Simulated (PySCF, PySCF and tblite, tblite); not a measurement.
# C₅H₈N₄: a path driven as rotation about a bond, and NMR exchange, part 2 of 2

PySCF and tblite. Atoms count from 0. The steps go on from the part before.

## 10. Shieldings, start: PBE0/pcSseg-1 in dimethylsulfoxide

Job settings and geometry (Å):

```
{"job": {"kind": "nmr", "xc": "PBE0", "basis": "pcSseg-1", "solvent": "dimethylsulfoxide", "pop": false}, "charge": 0, "multiplicity": 1}
C     -1.327842     1.418609     0.136310
N     -0.762164     0.092380     0.058470
C     -1.629389    -1.061749     0.086973
C      0.574108    -0.068163    -0.043832
C      1.497359     0.999987    -0.079003
N      2.792549     0.799807    -0.178418
N      3.286521    -0.394758    -0.249670
N      2.519630    -1.437558    -0.225902
C      1.213862    -1.324437    -0.128123
H     -2.409429     1.347911     0.215006
H     -1.084658     2.000952    -0.757015
H     -0.952740     1.953016     1.013742
H     -2.662928    -0.737146     0.172717
H     -1.397961    -1.703866     0.941555
H     -1.528216    -1.650598    -0.829152
H      1.194084     2.035578    -0.026444
H      0.670215    -2.257936    -0.117123
```

Standard output:

```text
coarse grid: 14640 points
cycle   1  E = -413.6917616787  dE =  1.650e+00  |g| = 3.352e-01  |ddm| = 3.996e+00
cycle   2  E = -413.7011910882  dE = -9.429e-03  |g| = 2.662e-01  |ddm| = 6.498e-01
cycle   3  E = -413.7140183609  dE = -1.283e-02  |g| = 1.021e-01  |ddm| = 2.925e-01
cycle   4  E = -413.7160742626  dE = -2.056e-03  |g| = 2.561e-02  |ddm| = 9.184e-02
cycle   5  E = -413.7162117268  dE = -1.375e-04  |g| = 9.534e-03  |ddm| = 3.114e-02
cycle   6  E = -413.7162308493  dE = -1.912e-05  |g| = 3.986e-03  |ddm| = 1.105e-02
cycle   7  E = -413.7162340202  dE = -3.171e-06  |g| = 5.371e-04  |ddm| = 2.964e-03
final grid: 142984 points
cycle   8  E = -413.7641612025  dE = -6.697e-05  |g| = 7.742e-03  |ddm| = 4.743e-02
cycle   9  E = -413.7641624318  dE = -1.229e-06  |g| = 7.556e-03  |ddm| = 1.432e-02
cycle  10  E = -413.7641755644  dE = -1.313e-05  |g| = 1.332e-03  |ddm| = 6.527e-03
cycle  11  E = -413.7641759769  dE = -4.125e-07  |g| = 3.444e-04  |ddm| = 1.327e-03
cycle  12  E = -413.7641760019  dE = -2.496e-08  |g| = 1.337e-04  |ddm| = 3.908e-04
cycle  13  E = -413.7641760058  dE = -3.909e-09  |g| = 4.215e-05  |ddm| = 1.457e-04
cycle  14  E = -413.7641760061  dE = -3.392e-10  |g| = 1.343e-05  |ddm| = 3.843e-05
converged SCF energy = -413.7641760061

GIAO shielding tensors (ppm)
atom      isotropic    diamagn.    paramagn.     s11        s22        s33       span
  0 C      146.101     246.759    -100.659    121.327    132.196    184.780     63.453
  1 N      183.360     334.057    -150.697    135.324    193.039    221.718     86.394
  2 C      146.101     246.762    -100.661    121.339    132.196    184.767     63.428
  3 C       44.137     255.965    -211.827    -23.477     -9.406    165.296    188.773
  4 C       46.666     249.601    -202.935    -59.295     44.685    154.609    213.903
  5 N     -140.860     325.332    -466.192   -448.008   -224.614    250.041    698.049
  6 N     -161.461     314.726    -476.187   -493.214   -200.241    209.072    702.286
  7 N     -140.849     325.330    -466.179   -447.941   -224.627    250.021    697.962
  8 C       46.660     249.611    -202.951    -59.310     44.677    154.613    213.922
  9 H       28.409      29.923      -1.514     23.503     28.003     33.723     10.220
 10 H       28.331      30.132      -1.801     24.546     25.451     34.995     10.449
 11 H       28.325      30.139      -1.814     24.527     25.464     34.983     10.455
 12 H       28.410      29.927      -1.516     23.503     28.004     33.723     10.220
 13 H       28.329      30.141      -1.812     24.538     25.459     34.991     10.453
 14 H       28.329      30.137      -1.808     24.541     25.456     34.990     10.449
 15 H       22.924      30.974      -8.050     18.718     20.097     29.956     11.239
 16 H       22.925      30.982      -8.057     18.719     20.096     29.960     11.242
```

It took 73 s on 1 thread of Intel Xeon at 2.50GHz, shared host; peak memory 0.96 GiB.

Key values: HOMO -6.56 eV, LUMO -1.26 eV; dipole 11.06 D.

## 11. Single-point energy, saddle of leg 1: PBE0/pcSseg-1 in dimethylsulfoxide

Job settings and geometry (Å):

```
{"job": {"kind": "sp", "xc": "PBE0", "basis": "pcSseg-1", "solvent": "dimethylsulfoxide", "pop": false}, "charge": 0, "multiplicity": 1}
C     -1.364907     1.097491    -0.727698
N     -0.856965    -0.201956    -0.325184
C     -1.534455    -0.722610     0.848899
C      0.555876    -0.198612    -0.169468
C      1.270404     0.546504     0.768917
N      2.592342     0.480819     0.834915
N      3.252621    -0.277740     0.028841
N      2.674205    -1.000598    -0.869081
C      1.355725    -0.987115    -0.995283
H     -2.417403     0.986067    -0.984429
H     -0.823544     1.431669    -1.611717
H     -1.273960     1.863590     0.055700
H     -1.452208    -0.066484     1.727395
H     -1.116128    -1.697269     1.096704
H     -2.588712    -0.846977     0.605414
H      0.795862     1.207575     1.482276
H      0.931246    -1.614355    -1.766199
```

Standard output:

```text
coarse grid: 14640 points
cycle   1  E = -413.6654284002  dE =  1.591e+00  |g| = 3.789e-01  |ddm| = 4.013e+00
cycle   2  E = -413.6733570364  dE = -7.929e-03  |g| = 3.250e-01  |ddm| = 6.807e-01
cycle   3  E = -413.6936820624  dE = -2.033e-02  |g| = 1.058e-01  |ddm| = 3.265e-01
cycle   4  E = -413.6957267864  dE = -2.045e-03  |g| = 2.847e-02  |ddm| = 8.621e-02
cycle   5  E = -413.6958815551  dE = -1.548e-04  |g| = 8.417e-03  |ddm| = 2.633e-02
cycle   6  E = -413.6958953681  dE = -1.381e-05  |g| = 3.288e-03  |ddm| = 9.410e-03
cycle   7  E = -413.6958978771  dE = -2.509e-06  |g| = 4.856e-04  |ddm| = 3.222e-03
final grid: 142984 points
cycle   8  E = -413.7429358685  dE = -4.073e-05  |g| = 7.027e-03  |ddm| = 3.990e-02
cycle   9  E = -413.7429365385  dE = -6.700e-07  |g| = 6.885e-03  |ddm| = 1.456e-02
cycle  10  E = -413.7429482196  dE = -1.168e-05  |g| = 8.838e-04  |ddm| = 6.807e-03
cycle  11  E = -413.7429483926  dE = -1.730e-07  |g| = 2.319e-04  |ddm| = 9.914e-04
cycle  12  E = -413.7429484021  dE = -9.551e-09  |g| = 1.005e-04  |ddm| = 2.492e-04
cycle  13  E = -413.7429484044  dE = -2.296e-09  |g| = 2.859e-05  |ddm| = 1.130e-04
cycle  14  E = -413.7429484046  dE = -1.764e-10  |g| = 8.072e-06  |ddm| = 2.915e-05
converged SCF energy = -413.7429484046
```

Run time: 41 s. Hardware: 1 thread of Intel Xeon at 2.50GHz, shared host; peak memory 0.73 GiB.

This run: HOMO -6.73 eV, LUMO -1.81 eV; dipole 7.52 D.

## 12. Second level: PBE0/pcSseg-1 + D3(BJ), IEF-PCM dimethylsulfoxide

Job settings and geometry (Å):

```
{"job": {"smiles": "CN(C)c1cnnnc1", "charge": 0, "mult": 1, "motion": "rotation", "what": "aryl amine", "atoms": [3, 1], "drives": [{"terms": [["t", [4, 3, 1, 0], 0.25], ["t", [4, 3, 1, 2], 0.25], ["t", [8, 3, 1, 0], 0.25], ["t", [8, 3, 1, 2], 0.25]], "by": 180, "n": 12}], "flip": [3, 1], "study": "path", "level": {"kind": "nmr", "xc": "PBE0", "basis": "pcSseg-1", "solvent": "dimethylsulfoxide", "wide": true}, "fields": [60, 90, 270], "first": 3, "seed": 295, "kind": "pathvar"}, "charge": 0, "multiplicity": 1}
C     -1.327842     1.418609     0.136310
N     -0.762164     0.092380     0.058470
C     -1.629389    -1.061749     0.086973
C      0.574108    -0.068163    -0.043832
C      1.497359     0.999987    -0.079003
N      2.792549     0.799807    -0.178418
N      3.286521    -0.394758    -0.249670
N      2.519630    -1.437558    -0.225902
C      1.213862    -1.324437    -0.128123
H     -2.409429     1.347911     0.215006
H     -1.084658     2.000952    -0.757015
H     -0.952740     1.953016     1.013742
H     -2.662928    -0.737146     0.172717
H     -1.397961    -1.703866     0.941555
H     -1.528216    -1.650598    -0.829152
H      1.194084     2.035578    -0.026444
H      0.670215    -2.257936    -0.117123
```

Standard output:

```text
stationary points (kcal/mol above the start)
  n  kind          group   xTB      DFT    lowest mode
  0  minimum      C2v      0.00     0.00      44.6
  1  saddle       Cs      11.70    13.24    -101.7
  2  minimum      C2       0.00     0.00      45.6

GFN2-xTB energies: T/K, barrier G, reaction G (kcal/mol), k forward, k back (1/s)
 150.00    11.79     0.02   8.37e-05   4.42e-05
 200.00    11.95     0.02       1.45      0.762
 250.00    12.12     0.02        531        278
 298.15    12.28     0.03   2.49e+04    1.3e+04
 350.00    12.45     0.03   4.92e+05   2.57e+05
 400.00    12.61     0.03   4.29e+06   2.24e+06
 500.00    12.93     0.04   9.25e+07   4.81e+07

PBE0/pcSseg-1 + D3(BJ), IEF-PCM tetrahydrofuran energies: T/K, barrier G, reaction G (kcal/mol), k forward, k back (1/s)
 150.00    12.74     0.01   3.41e-06   1.78e-06
 200.00    12.91     0.02      0.131     0.0685
 250.00    13.07     0.02       77.9       40.5
 298.15    13.23     0.02   4.97e+03   2.59e+03
 350.00    13.40     0.03   1.25e+05   6.49e+04
 400.00    13.57     0.03   1.29e+06    6.7e+05
 500.00    13.89     0.04   3.54e+07   1.84e+07

PBE0/pcSseg-1 + D3(BJ), IEF-PCM dimethylsulfoxide energies: T/K, barrier G, reaction G (kcal/mol), k forward, k back (1/s)
 150.00    13.33     0.01    4.7e-07   2.45e-07
 200.00    13.50     0.02     0.0297     0.0155
 250.00    13.66     0.02       23.7       12.3
 298.15    13.82     0.02   1.83e+03        953
 350.00    13.99     0.03   5.34e+04   2.77e+04
 400.00    14.16     0.03   6.14e+05   3.19e+05
 500.00    14.48     0.04   1.95e+07   1.01e+07
```

It took 5.1 min on 1 thread of Intel Xeon at 2.50GHz, shared host; peak memory 0.96 GiB. This counts the runs that the step sums up.

Barriers by level (kcal/mol; entropies in cal/(mol K)). Zero-point and thermal terms come from xTB in every row. ΔG‡ leaves symmetry out; the rate counts equivalent paths (a factor of 4); effective ΔG‡, where given, is the barrier that would give that rate by Eyring's equation alone:

```tsv
level	ΔE‡	with zero-point	ΔH‡	ΔS‡	ΔG‡ (298 K)	ΔE of reaction	k at 298 K (1/s)	effective ΔG‡
GFN2-xTB	11.70	11.38	10.66	-5.4	12.28	0.00	2.5e+04	11.46
PBE0/pcSseg-1 + D3(BJ), IEF-PCM tetrahydrofuran	12.65	12.33	11.62	-5.4	13.23	0.00	5e+03	12.41
PBE0/pcSseg-1 + D3(BJ), IEF-PCM dimethylsulfoxide	13.24	12.92	12.21	-5.4	13.82	0.00	1.8e+03	13.00
```

## 13. Summary of results

The summary covers parts 1 to 2.

| quantity | value |
| --- | --- |
| barrier (PBE0/pcSseg-1 + D3(BJ), IEF-PCM tetrahydrofuran) | ΔE‡ 12.7, ΔG‡(298 K) 13.2 kcal/mol |
| barrier (GFN2-xTB) | ΔE‡ 11.7 kcal/mol |
| rate at 298 K | 5e+03 s⁻¹ |
| end of the path | the start, renumbered or mirrored |

**Reading.** The barrier is 12.7 kcal/mol at the DFT level (xTB: 11.7); with thermal terms and the count of paths the DFT value gives a rate of 5e+03 s⁻¹ at 298 K. An error of 1.4 kcal/mol changes that rate tenfold. No two sites that the motion interchanges differ enough in shielding to show exchange. PBE0/pcSseg-1 + D3(BJ), IEF-PCM dimethylsulfoxide moves the barrier from 12.7 to 13.2 kcal/mol.
